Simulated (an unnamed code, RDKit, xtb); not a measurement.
# C6H6N2S: which of the isomers drawn lies lowest?

Which of a sample of isomers of C6H6N2S is the most stable in the gas at 298.15 K, and what are its properties? The sample is small against all isomers, and the most stable one of this formula need not be in it.

The funnel: GFN2-xTB relaxations, single points with a density functional, relaxations at B3LYP-D3(BJ)/def2-SVP, harmonic vibrations (at GFN2-xTB), and a last energy at a higher level. All values are calculated.

**1. Possible bonding patterns**

Isomers were taken from a list of plausible structures; this is a sample, not all of them. That gives 14 candidates.

| label | SMILES | spin |
| --- | --- | --- |
| c155 | C=CC(=C)c1csnn1 | singlet |
| c159 | Nc1csc2cc[nH]c12 | singlet |
| c248 | CS[C@@]1(C#N)C[C@H]1C#N | singlet |
| c274 | C=C(C#N)SCCC#N | singlet |
| c286 | C#Cc1nsc(CC)n1 | singlet |
| c457 | Cc1snc(C#N)c1C | singlet |
| c611 | C#CCNc1cncs1 | singlet |
| c619 | CCC#Cc1ncsn1 | singlet |
| c634 | C=C(C)SC(C#N)C#N | singlet |
| c658 | C[C@H](C#N)c1nccs1 | singlet |
| c713 | N#CC1(C#N)CCSC1 | singlet |
| c854 | C=C/C=C\c1cnsn1 | singlet |
| c865 | N=Cc1cccc[n+]1[S-] | singlet |
| c914 | CC(=S)c1ccncn1 | singlet |

Candidates are built by distance geometry, with a force field where one applies, in up to four conformers (letters a to d).

**2. First filter: tight binding**

All 27 starts are relaxed the same way. One of them, c286a (taken from a list of plausible isomers, embedded by distance geometry and MMFF94), in full:

Contents of start.xyz:

```xyz
15
c286a
C     -1.336637    -3.058866    -2.648717
C     -1.352708    -2.213555    -1.823231
C     -1.424945    -1.173971    -0.830766
C     -0.949801     0.807821     0.048996
C     -0.407600     2.141244     0.265815
C      0.981094     2.083332     0.945332
N     -2.200902    -1.368368     0.286651
N     -0.708821    -0.037080    -0.994111
S     -2.001083     0.032513     1.178678
H     -1.275839    -3.830166    -3.333942
H     -0.260835     2.670031    -0.704466
H     -1.056633     2.744687     0.872636
H      1.395725     3.074478     1.093150
H      1.735468     1.530865     0.295301
H      0.948566     1.599996     1.890405
```

Run with:

```
$ xtb start.xyz --gfn 2 --opt
```

The program printed, shortened:

```text
* xtb version 6.7.1
[...]
          :  # basis functions                  48          :
[...]
          :  # electrons                        46          :
[...]
          :  Hamiltonian                  GFN2-xTB          :
[...]
          :  net charge                          0          :
          :  unpaired electrons                  0          :
[...]
   *** convergence criteria satisfied after 13 iterations ***
[...]
   *** GEOMETRY OPTIMIZATION CONVERGED AFTER 26 ITERATIONS ***
[...]
   *** convergence criteria satisfied after 3 iterations ***
[...]
         ::                     SUMMARY                     ::
         :::::::::::::::::::::::::::::::::::::::::::::::::::::
         :: total energy             -24.930945845733 Eh    ::
         :: gradient norm              0.000936260243 Eh/a0 ::
         :: HOMO-LUMO gap              3.256847664512 eV    ::
         ::.................................................::
         :: SCC energy               -25.325225149789 Eh    ::
         :: -> isotropic ES            0.019581998026 Eh    ::
         :: -> anisotropic ES          0.003368105184 Eh    ::
         :: -> anisotropic XC          0.023154764796 Eh    ::
         :: -> dispersion             -0.012551135563 Eh    ::
         :: repulsion energy           0.394279304057 Eh    ::
         :: add. restraining           0.000000000000 Eh    ::
         :: total charge              -0.000000000000 e     ::
         :::::::::::::::::::::::::::::::::::::::::::::::::::::
[...]
        23        2.0000           -0.3996940             -10.8762 (HOMO)
        24                         -0.2800070              -7.6194 (LUMO)
[...]
     #   Z          covCN         q      C6AA      α(0)
     1   6          1.909    -0.074    33.134     9.296
     2   6          1.975    -0.010    31.314     9.037
     3   6          3.377     0.192    21.035     7.154
     4   6          3.052     0.114    25.449     8.274
     5   6          3.817    -0.060    21.646     6.622
     6   6          3.755    -0.102    22.500     6.764
     7   7          1.851    -0.244    27.219     7.732
     8   7          1.988    -0.255    27.434     7.768
     9  16          2.443     0.080   137.844    19.760
    10   1          0.928     0.097     1.813     2.105
    11   1          0.924     0.066     2.128     2.281
    12   1          0.924     0.054     2.275     2.359
    13   1          0.925     0.049     2.330     2.387
    14   1          0.925     0.048     2.347     2.396
[...]
molecular dipole:
                 x           y           z       tot (Debye)
 q only:        0.344       0.650       0.081
   full:        0.357       0.747       0.078       2.115
molecular quadrupole (traceless):
[...]
          | TOTAL ENERGY              -24.930945845733 Eh   |
          | GRADIENT NORM               0.000936260243 Eh/α |
          | HOMO-LUMO GAP               3.256847664512 eV   |
           -------------------------------------------------
[...]
```

**3. The minima found**

27 of the 27 relaxations converged. 27 distinct structures remain, the lowest 22 here:

| label | start | SMILES after | spin | energy (kcal/mol) |
| --- | --- | --- | --- | --- |
| c159a | drawn | Nc1csc2cc[nH]c12 | singlet | 0.0 |
| c914a | drawn | CC(=S)c1ccncn1 | singlet | 9.1 |
| c457a | drawn | Cc1snc(C#N)c1C | singlet | 16.3 |
| c658b | drawn | C[C@H](C#N)c1nccs1 | singlet | 18.6 |
| c658a | drawn | C[C@H](C#N)c1nccs1 | singlet | 19.1 |
| c865b | drawn | N=Cc1cccc[n+]1[S-] | singlet | 20.7 |
| c865c | drawn | N=Cc1cccc[n+]1[S-] | singlet | 21.9 |
| c865a | drawn | N=Cc1cccc[n+]1[S-] | singlet | 26.1 |
| c854a | drawn | C=C/C=C\c1cnsn1 | singlet | 27.7 |
| c619a | drawn | CCC#Cc1ncsn1 | singlet | 29.2 |
| c854b | drawn | C=C/C=C\c1cnsn1 | singlet | 29.7 |
| c286a | drawn | C#Cc1nsc(CC)n1 | singlet | 30.5 |
| c713a | drawn | N#CC1(C#N)CCSC1 | singlet | 41.1 |
| c611c | drawn | C#CCNc1cncs1 | singlet | 43.0 |
| c611b | drawn | C#CCNc1cncs1 | singlet | 43.4 |
| c611a | drawn | C#CCNc1cncs1 | singlet | 44.3 |
| c155b | drawn | C=CC(=C)c1csnn1 | singlet | 45.7 |
| c155a | drawn | C=CC(=C)c1csnn1 | singlet | 45.8 |
| c248a | drawn | CS[C@@]1(C#N)C[C@H]1C#N | singlet | 60.2 |
| c248b | drawn | CS[C@@]1(C#N)C[C@H]1C#N | singlet | 61.4 |
| c274d | drawn | C=C(C#N)SCCC#N | singlet | 64.2 |
| c274c | drawn | C=C(C#N)SCCC#N | singlet | 64.3 |

**4. Second filter: single points**

A choice of the minima (the low ones first, few conformers of a pattern, up to a cap) and the lowest that fell apart get a single point at r2SCAN-D4/def2-SVP on the tight-binding geometry, and one at HF/STO-3G for comparison. The lowest singlets are also tried as triplets at the same geometry (label ending in t). The first, c159a:

Contents of input.yaml:

```yaml
crystal:
  periodic: [false, false, false]
  atoms:
    - {symbol: C, position_ang: [-0.837247, -0.639414, -1.064945]}
    - {symbol: C, position_ang: [0.355860, -1.099142, -1.536586]}
    - {symbol: C, position_ang: [0.716695, 0.784082, 0.002538]}
    - {symbol: C, position_ang: [0.780493, 1.866463, 0.899389]}
    - {symbol: C, position_ang: [-0.517956, 2.153034, 1.231700]}
    - {symbol: C, position_ang: [-0.623454, 0.449375, -0.176793]}
    - {symbol: "N", position_ang: [-2.097353, -1.098009, -1.448013]}
    - {symbol: N, position_ang: [-1.367475, 1.295847, 0.590061]}
    - {symbol: S, position_ang: [1.748102, -0.234819, -0.940052]}
    - {symbol: H, position_ang: [-2.775547, -1.103676, -0.699779]}
    - {symbol: H, position_ang: [-2.065877, -1.984671, -1.930415]}
    - {symbol: H, position_ang: [0.513767, -1.901000, -2.230108]}
    - {symbol: H, position_ang: [1.658243, 2.367854, 1.252155]}
    - {symbol: H, position_ang: [-0.897317, 2.910554, 1.889165]}
    - {symbol: H, position_ang: [-2.371196, 1.330453, 0.633842]}
basis:
  gaussian:
    orbitals: def2-SVP
hamiltonian:
  xc: r2scan
  dispersion: d4
scf:
  lower_state_search: "off"
```

Run with:

```
$ dft run input.yaml --threads 4 --pin off --max-ram 7830MiB --events-out events.jsonl --progress --plain --runs-dir runs
```

The program printed, shortened:

```text
Warning: RAYON_NUM_THREADS=4 ignored (pool sized by the plan → 4); use --threads N
Functional definition: r2SCAN
  name "r2SCAN"
[...]
1845 factors; their error is unknown
[...]
mean field -20118.30287177 eV, -739.3339938620 hartree, gradient 2.8e-6 eV, S^2 0.000000; 0 other end points of the search recorded, 0 dependent functions left out
reference -20118.30288228 eV, -739.3339942484 hartree; 36, 36 occupied and 124, 124 virtual orbitals, 1845 factors
Total energy: -20118.43467847 eV, -739.3388376688 hartree
Checks for a lower state left out: stability, starts, cluster_reference, orbital_swaps, neighbouring_geometries, increment
```

Wall time 2.8 s (4 threads of Arm Neoverse V1, shared host); peak memory 0.23 GiB.

Relative energies in kcal/mol, each column from its lowest structure that stays in one piece:

| label | SMILES | spin | GFN2-xTB | HF/STO-3G | r2SCAN-D4/def2-SVP |
| --- | --- | --- | --- | --- | --- |
| c159a | Nc1csc2cc[nH]c12 | singlet | 0.0 | 10.8 | 0.0 |
| c914a | CC(=S)c1ccncn1 | singlet | 9.1 | 27.2 | 4.9 |
| c457a | Cc1snc(C#N)c1C | singlet | 16.3 | 0.0 | 10.9 |
| c658b | C[C@H](C#N)c1nccs1 | singlet | 18.6 | 2.2 | 11.5 |
| c658a | C[C@H](C#N)c1nccs1 | singlet | 19.1 | 2.7 | 11.7 |
| c865b | N=Cc1cccc[n+]1[S-] | singlet | 20.7 | 68.2 | 22.6 |
| c865c | N=Cc1cccc[n+]1[S-] | singlet | 21.9 | 71.2 | 27.0 |
| c854a | C=C/C=C\c1cnsn1 | singlet | 27.7 | 52.3 | 30.5 |
| c854b | C=C/C=C\c1cnsn1 | singlet | 29.7 | 54.9 | 32.9 |
| c914at | CC(=S)c1ccncn1 | triplet | – | – | 39.3 |
| c619a | CCC#Cc1ncsn1 | singlet | 29.2 | 40.8 | 42.8 |
| c159at | Nc1csc2cc[nH]c12 | triplet | – | – | 76.9 |
| c457at | Cc1snc(C#N)c1C | triplet | – | – | 94.5 |

Measured from c159a, GFN2-xTB misplaces c619a by 14 kcal/mol against r2SCAN-D4/def2-SVP, so minima dropped on its energies alone could hide the lowest isomer.

**5. Third filter: density-functional geometries**

4 candidates are relaxed at B3LYP-D3(BJ)/def2-SVP (chosen among the lowest in one piece). The first, c159a:

Contents of input.yaml:

```yaml
crystal:
  periodic: [false, false, false]
  atoms:
    - symbol: C
      position_ang: [-0.837247, -0.639414, -1.064945]
    - symbol: C
      position_ang: [0.355860, -1.099142, -1.536586]
    - symbol: C
      position_ang: [0.716695, 0.784082, 0.002538]
    - symbol: C
      position_ang: [0.780493, 1.866463, 0.899389]
    - symbol: C
      position_ang: [-0.517956, 2.153034, 1.231700]
    - symbol: C
      position_ang: [-0.623454, 0.449375, -0.176793]
    - symbol: "N"
      position_ang: [-2.097353, -1.098009, -1.448013]
    - symbol: "N"
      position_ang: [-1.367475, 1.295847, 0.590061]
    - symbol: S
      position_ang: [1.748102, -0.234819, -0.940052]
    - symbol: H
      position_ang: [-2.775547, -1.103676, -0.699779]
    - symbol: H
      position_ang: [-2.065877, -1.984671, -1.930415]
    - symbol: H
      position_ang: [0.513767, -1.901000, -2.230108]
    - symbol: H
      position_ang: [1.658243, 2.367854, 1.252155]
    - symbol: H
      position_ang: [-0.897317, 2.910554, 1.889165]
    - symbol: H
      position_ang: [-2.371196, 1.330453, 0.633842]
basis:
  gaussian:
    orbitals: def2-SVP
relax:
  f_tol: 0.006
hamiltonian:
  xc: {name: B3LYP}
  dispersion: d3bj
scf:
  lower_state_search: "off"
```

Run with:

```
$ dft run input.yaml --threads 4 --pin off --max-ram 7830MiB --events-out events.jsonl --progress --plain --runs-dir runs
```

The program printed, shortened:

```text
Warning: RAYON_NUM_THREADS=4 ignored (pool sized by the plan → 4); use --threads N
[...]
Functional definition: B3LYP
  name "B3LYP"
[...]
1834 factors; integrals over basis functions are off by at most 3.3e-4 eV
[...]
mean field -20124.51027743 eV, -739.5621118127 hartree, gradient 2.7e-6 eV, S^2 0.000000; 0 other end points of the search recorded, 0 dependent functions left out
[...]
reference -20124.51054659 eV, -739.5621217042 hartree; 36, 36 occupied and 124, 124 virtual orbitals, 1834 factors
relax step   1: F+E_penalty+E_count = -20125.32848352 eV  Δ(F+E_penalty+E_count) = +0.000e0 eV  max|allowed force component| = 6.095e-1 eV/Å  Δτ_max = 0.0000 Å  (18 SCF iters, accepted)
[...]
relax step   7: F+E_penalty+E_count = -20125.40543656 eV  Δ(F+E_penalty+E_count) = -1.820e-4 eV  max|allowed force component| = 1.260e-2 eV/Å  Δτ_max = 0.0198 Å  (22 SCF iters, accepted)
[...]
Atom 6 at    -2.132018    -1.081621    -1.423845 Å, force     0.001865     0.003980     0.002586 eV/Å
Atom 7 at    -1.368369     1.309284     0.584573 Å, force    -0.004811    -0.000445     0.000756 eV/Å
Atom 8 at     1.761792    -0.248496    -0.943493 Å, force    -0.002395     0.000051     0.000918 eV/Å
Atom 9 at    -2.712245    -1.284564    -0.611152 Å, force    -0.001320    -0.001151     0.000287 eV/Å
Atom 10 at    -2.120290    -1.897164    -2.030019 Å, force     0.000193    -0.001289    -0.001764 eV/Å
Atom 11 at     0.501415    -1.940876    -2.250749 Å, force    -0.001247    -0.000706    -0.000688 eV/Å
Atom 12 at     1.674518     2.392923     1.295414 Å, force     0.000480    -0.000379    -0.000302 eV/Å
Atom 13 at    -0.914982     2.954849     1.895917 Å, force    -0.000042    -0.001011    -0.001352 eV/Å
Atom 14 at    -2.376923     1.371090     0.577791 Å, force     0.001604     0.000083     0.000451 eV/Å
Dipole moment:    -0.667409    -0.142978     0.172301 e Å
Checks for a lower state left out: stability, starts, cluster_reference, orbital_swaps, neighbouring_geometries, increment
```

Wall time 27 s (4 threads of Arm Neoverse V1, shared host); peak memory 0.47 GiB.

Energy change by step (eV): 0.0000, -0.0627, -0.0721, -0.0732, -0.0754, -0.0768, -0.0770, -0.0770.

After the run. Bond lengths: C1–C2 1.377 Å, C3–C4 1.426 Å, C4–C5 1.386 Å, C1–C6 1.433 Å, C3–C6 1.397 Å, C1–N7 1.404 Å, C5–N8 1.382 Å, C6–N8 1.376 Å, C2–S9 1.761 Å, C3–S9 1.742 Å, N7–H10 1.019 Å, N7–H11 1.016 Å, C2–H12 1.089 Å, C4–H13 1.087 Å, C5–H14 1.088 Å, N8–H15 1.010 Å. Some angles: C1–C2–S9 113.9°, C2–C1–C6 109.8°, C2–C1–N7 127.3°, C6–C1–N7 122.9°, C3–C4–C5 106.0°, C4–C3–C6 108.1°, C4–C3–S9 141.2°, C6–C3–S9 110.7°, C4–C5–N8 109.5°, C1–C6–C3 115.0°.

**6. Ranking at B3LYP-D3(BJ)/def2-SVP**

| label | spin | r2SCAN-D4/def2-SVP (kcal/mol) | B3LYP-D3(BJ)/def2-SVP, relaxed (kcal/mol) | time |
| --- | --- | --- | --- | --- |
| c914a | singlet | 4.9 | 0.0 | 20 s |
| c159a | singlet | 0.0 | 0.9 | 27 s |
| c658b | singlet | 11.5 | 6.2 | 90 s |
| c457a | singlet | 10.9 | 6.8 | 29 s |

c914a: Bond lengths: C1–C2 1.500 Å, C2–C3 1.496 Å, C3–C4 1.403 Å, C4–C5 1.394 Å, C5–N7 1.337 Å, C6–N7 1.334 Å, C3–N8 1.343 Å, C6–N8 1.332 Å, C2–S9 1.638 Å, C1–H10 1.102 Å, C1–H11 1.102 Å, C1–H12 1.096 Å, C4–H13 1.090 Å, C5–H14 1.096 Å, C6–H15 1.097 Å. Some angles: C1–C2–C3 115.6°, C1–C2–S9 122.5°, C3–C2–S9 121.9°, C2–C3–C4 122.7°, C2–C3–N8 116.7°, C4–C3–N8 120.6°, C3–C4–C5 116.9°, C4–C5–N7 122.4°, C5–N7–C6 116.1°, N7–C6–N8 126.5°. A long bond or contact: C4–S9 3.128 Å.

c159a: Bond lengths: C1–C2 1.377 Å, C3–C4 1.426 Å, C4–C5 1.386 Å, C1–C6 1.433 Å, C3–C6 1.397 Å, C1–N7 1.404 Å, C5–N8 1.382 Å, C6–N8 1.376 Å, C2–S9 1.761 Å, C3–S9 1.742 Å, N7–H10 1.019 Å, N7–H11 1.016 Å, C2–H12 1.089 Å, C4–H13 1.087 Å, C5–H14 1.088 Å, N8–H15 1.010 Å. Some angles: C1–C2–S9 113.9°, C2–C1–C6 109.8°, C2–C1–N7 127.3°, C6–C1–N7 122.9°, C3–C4–C5 106.0°, C4–C3–C6 108.1°, C4–C3–S9 141.2°, C6–C3–S9 110.7°, C4–C5–N8 109.5°, C1–C6–C3 115.0°.

c658b: Bond lengths: C1–C2 1.544 Å, C2–C3 1.468 Å, C2–C4 1.513 Å, C5–C6 1.371 Å, C3–N7 1.158 Å, C4–N8 1.300 Å, C5–N8 1.371 Å, C4–S9 1.751 Å, C6–S9 1.730 Å, C1–H10 1.100 Å, C1–H11 1.100 Å, C1–H12 1.098 Å, C2–H13 1.103 Å, C5–H14 1.091 Å, C6–H15 1.088 Å. Some angles: C1–C2–C3 111.1°, C1–C2–C4 111.2°, C3–C2–C4 112.1°, C2–C3–N7 178.5°, C2–C4–N8 122.2°, C2–C4–S9 123.2°, N8–C4–S9 114.5°, C5–C6–S9 109.9°, C6–C5–N8 115.5°, C4–N8–C5 111.4°.

c457a: Bond lengths: C1–C2 1.498 Å, C3–C4 1.437 Å, C2–C5 1.380 Å, C3–C5 1.440 Å, C5–C6 1.499 Å, C3–N7 1.324 Å, C4–N8 1.160 Å, C2–S9 1.734 Å, N7–S9 1.658 Å, C1–H10 1.102 Å, C1–H11 1.099 Å, C1–H12 1.102 Å, C6–H13 1.102 Å, C6–H14 1.098 Å, C6–H15 1.102 Å. Some angles: C1–C2–C5 128.8°, C1–C2–S9 122.5°, C5–C2–S9 108.8°, C3–C4–N8 177.0°, C4–C3–C5 122.4°, C4–C3–N7 119.9°, C5–C3–N7 117.7°, C2–C5–C3 109.3°, C2–C5–C6 126.6°, C3–C5–C6 124.2°.

**7. Harmonic analysis of the finalists**

The lowest few in one piece go on as finalists. In this search the thermal terms come from GFN2-xTB at its own nearest minimum. The first, c914a:

Contents of start.xyz:

```xyz
15
c914a
C     -0.815947    -1.831287    -1.397778
C     -1.424540    -0.468627    -1.250767
C     -0.711339     0.460433    -0.319501
C     -1.152843     1.768299    -0.067398
C     -0.395762     2.528683     0.821700
C      1.039104     0.797829     1.111023
N      0.702348     2.052347     1.416320
N      0.392364    -0.016488     0.279359
S     -2.780014    -0.019282    -2.053065
H      0.228018    -1.742774    -1.739934
H     -0.755834    -2.325118    -0.414163
H     -1.397464    -2.442689    -2.096998
H     -2.049086     2.152021    -0.554937
H     -0.683900     3.558005     1.063715
H      1.938591     0.396308     1.592888
```

Run with:

```
$ xtb start.xyz --gfn 2 --ohess tight
```

The program printed, shortened:

```text
* xtb version 6.7.1
[...]
          :  # basis functions                  48          :
[...]
          :  # electrons                        46          :
[...]
          :  Hamiltonian                  GFN2-xTB          :
[...]
          :  net charge                          0          :
          :  unpaired electrons                  0          :
[...]
   *** convergence criteria satisfied after 12 iterations ***
[...]
   *** GEOMETRY OPTIMIZATION CONVERGED AFTER 6 ITERATIONS ***
[...]
   *** convergence criteria satisfied after 3 iterations ***
[...]
         ::                     SUMMARY                     ::
         :::::::::::::::::::::::::::::::::::::::::::::::::::::
         :: total energy             -24.965050087854 Eh    ::
         :: gradient norm              0.000079645379 Eh/a0 ::
         :: HOMO-LUMO gap              0.954235239015 eV    ::
         ::.................................................::
         :: SCC energy               -25.316494929650 Eh    ::
         :: -> isotropic ES            0.020107736865 Eh    ::
         :: -> anisotropic ES          0.001021313538 Eh    ::
         :: -> anisotropic XC          0.025374936376 Eh    ::
         :: -> dispersion             -0.013445052523 Eh    ::
         :: repulsion energy           0.351444841795 Eh    ::
         :: add. restraining           0.000000000000 Eh    ::
         :: total charge               0.000000000000 e     ::
         :::::::::::::::::::::::::::::::::::::::::::::::::::::
[...]
        23        2.0000           -0.3699823             -10.0677 (HOMO)
        24                         -0.3349148              -9.1135 (LUMO)
[...]
molecular dipole:
                 x           y           z       tot (Debye)
 q only:        0.395      -0.269       0.176
   full:        0.320      -0.184       0.160       1.023
molecular quadrupole (traceless):
[...]
          | TOTAL ENERGY              -24.965050087854 Eh   |
          | TOTAL ENTHALPY            -24.848009021783 Eh   |
          | TOTAL FREE ENERGY         -24.891508691062 Eh   |
          | GRADIENT NORM               0.000079644839 Eh/α |
[...]
```

**8. Thermal terms of the finalists**

As xtb prints them, at 298.15 K, with its own treatment of low modes:

| label | SMILES | spin | lowest mode (cm⁻¹) | zero-point (kcal/mol) | G − E (kcal/mol) |
| --- | --- | --- | --- | --- | --- |
| c914a | CC(=S)c1ccncn1 | singlet | 27 | 67.5 | 46.1 |
| c159a | Nc1csc2cc[nH]c12 | singlet | 186 | 69.0 | 48.9 |
| c658b | C[C@H](C#N)c1nccs1 | singlet | 27 | 67.5 | 46.1 |
| c457a | Cc1snc(C#N)c1C | singlet | 65i | 67.0 | 45.6 |

c457a keeps an imaginary mode, so the thermal terms were not taken at a true minimum.

**9. Last filter: a higher level**

Single points at CCSD(T)/def2-SVP + MP2/def2-TZVPP - MP2/def2-SVP on the refined geometries decide the order.

c914a, CCSD(T)/def2-SVP:

Contents of input.yaml:

```yaml
basis:
  gaussian: {orbitals: def2-SVP}
crystal:
  periodic: [false, false, false]
  atoms:
    - {symbol: C, position_ang: [-0.815947, -1.831287, -1.397778]}
    - {symbol: C, position_ang: [-1.424540, -0.468627, -1.250767]}
    - {symbol: C, position_ang: [-0.711339, 0.460433, -0.319501]}
    - {symbol: C, position_ang: [-1.152843, 1.768299, -0.067398]}
    - {symbol: C, position_ang: [-0.395762, 2.528683, 0.821700]}
    - {symbol: C, position_ang: [1.039104, 0.797829, 1.111023]}
    - {symbol: N, position_ang: [0.702348, 2.052347, 1.416320]}
    - {symbol: "N", position_ang: [0.392364, -0.016488, 0.279359]}
    - {symbol: S, position_ang: [-2.780014, -0.019282, -2.053065]}
    - {symbol: H, position_ang: [0.228018, -1.742774, -1.739934]}
    - {symbol: H, position_ang: [-0.755834, -2.325118, -0.414163]}
    - {symbol: H, position_ang: [-1.397464, -2.442689, -2.096998]}
    - {symbol: H, position_ang: [-2.049086, 2.152021, -0.554937]}
    - {symbol: H, position_ang: [-0.683900, 3.558005, 1.063715]}
    - {symbol: H, position_ang: [1.938591, 0.396308, 1.592888]}
correlation: {method: ccsd_t, frozen_orbitals: {S: 5, H: 0, "N": 1, C: 1}}
```

Run with:

```
$ dft run input.yaml --threads 4 --pin off --max-ram 7830MiB --events-out events.jsonl --progress --plain --runs-dir runs
```

The program printed, shortened:

```text
Warning: RAYON_NUM_THREADS=4 ignored (pool sized by the plan → 4); use --threads N
Functional definition: HF
  name "HF"
[...]
1635 factors; integrals over basis functions are off by at most 1.1e-3 eV
[...]
mean field -20047.36693576 eV, -736.7271462959 hartree, gradient 2.1e-6 eV, S^2 0.000000; 0 other end points of the search recorded, 0 dependent functions left out; unrestricted orbitals would lower it
13 core orbitals not correlated: weight in the atoms' cores, before any rotation towards them, 1.000 or more for the frozen orbitals, at most 0.000 for the correlated occupied ones
reference -20047.36693576 eV, -736.7271462959 hartree; 23, 23 occupied and 124, 124 virtual orbitals, 1635 factors
second order -33.46604123 eV of doubles, -0.00000000 eV of singles
cycle   1  -33.49297945 eV  change   -2.7e-2 eV  update   1.6e-1
[...]
cycle  10  -34.79997189 eV  change   -2.4e-5 eV  update   4.5e-5
perturbative correction -1.57732785 eV, -0.0579657294 hartree
Total energy: -20083.74423550 eV, -738.0639874039 hartree
```

It took 68 s on 4 threads of Arm Neoverse V1, shared host; peak memory 1.7 GiB.

[end of part 1 of 2]
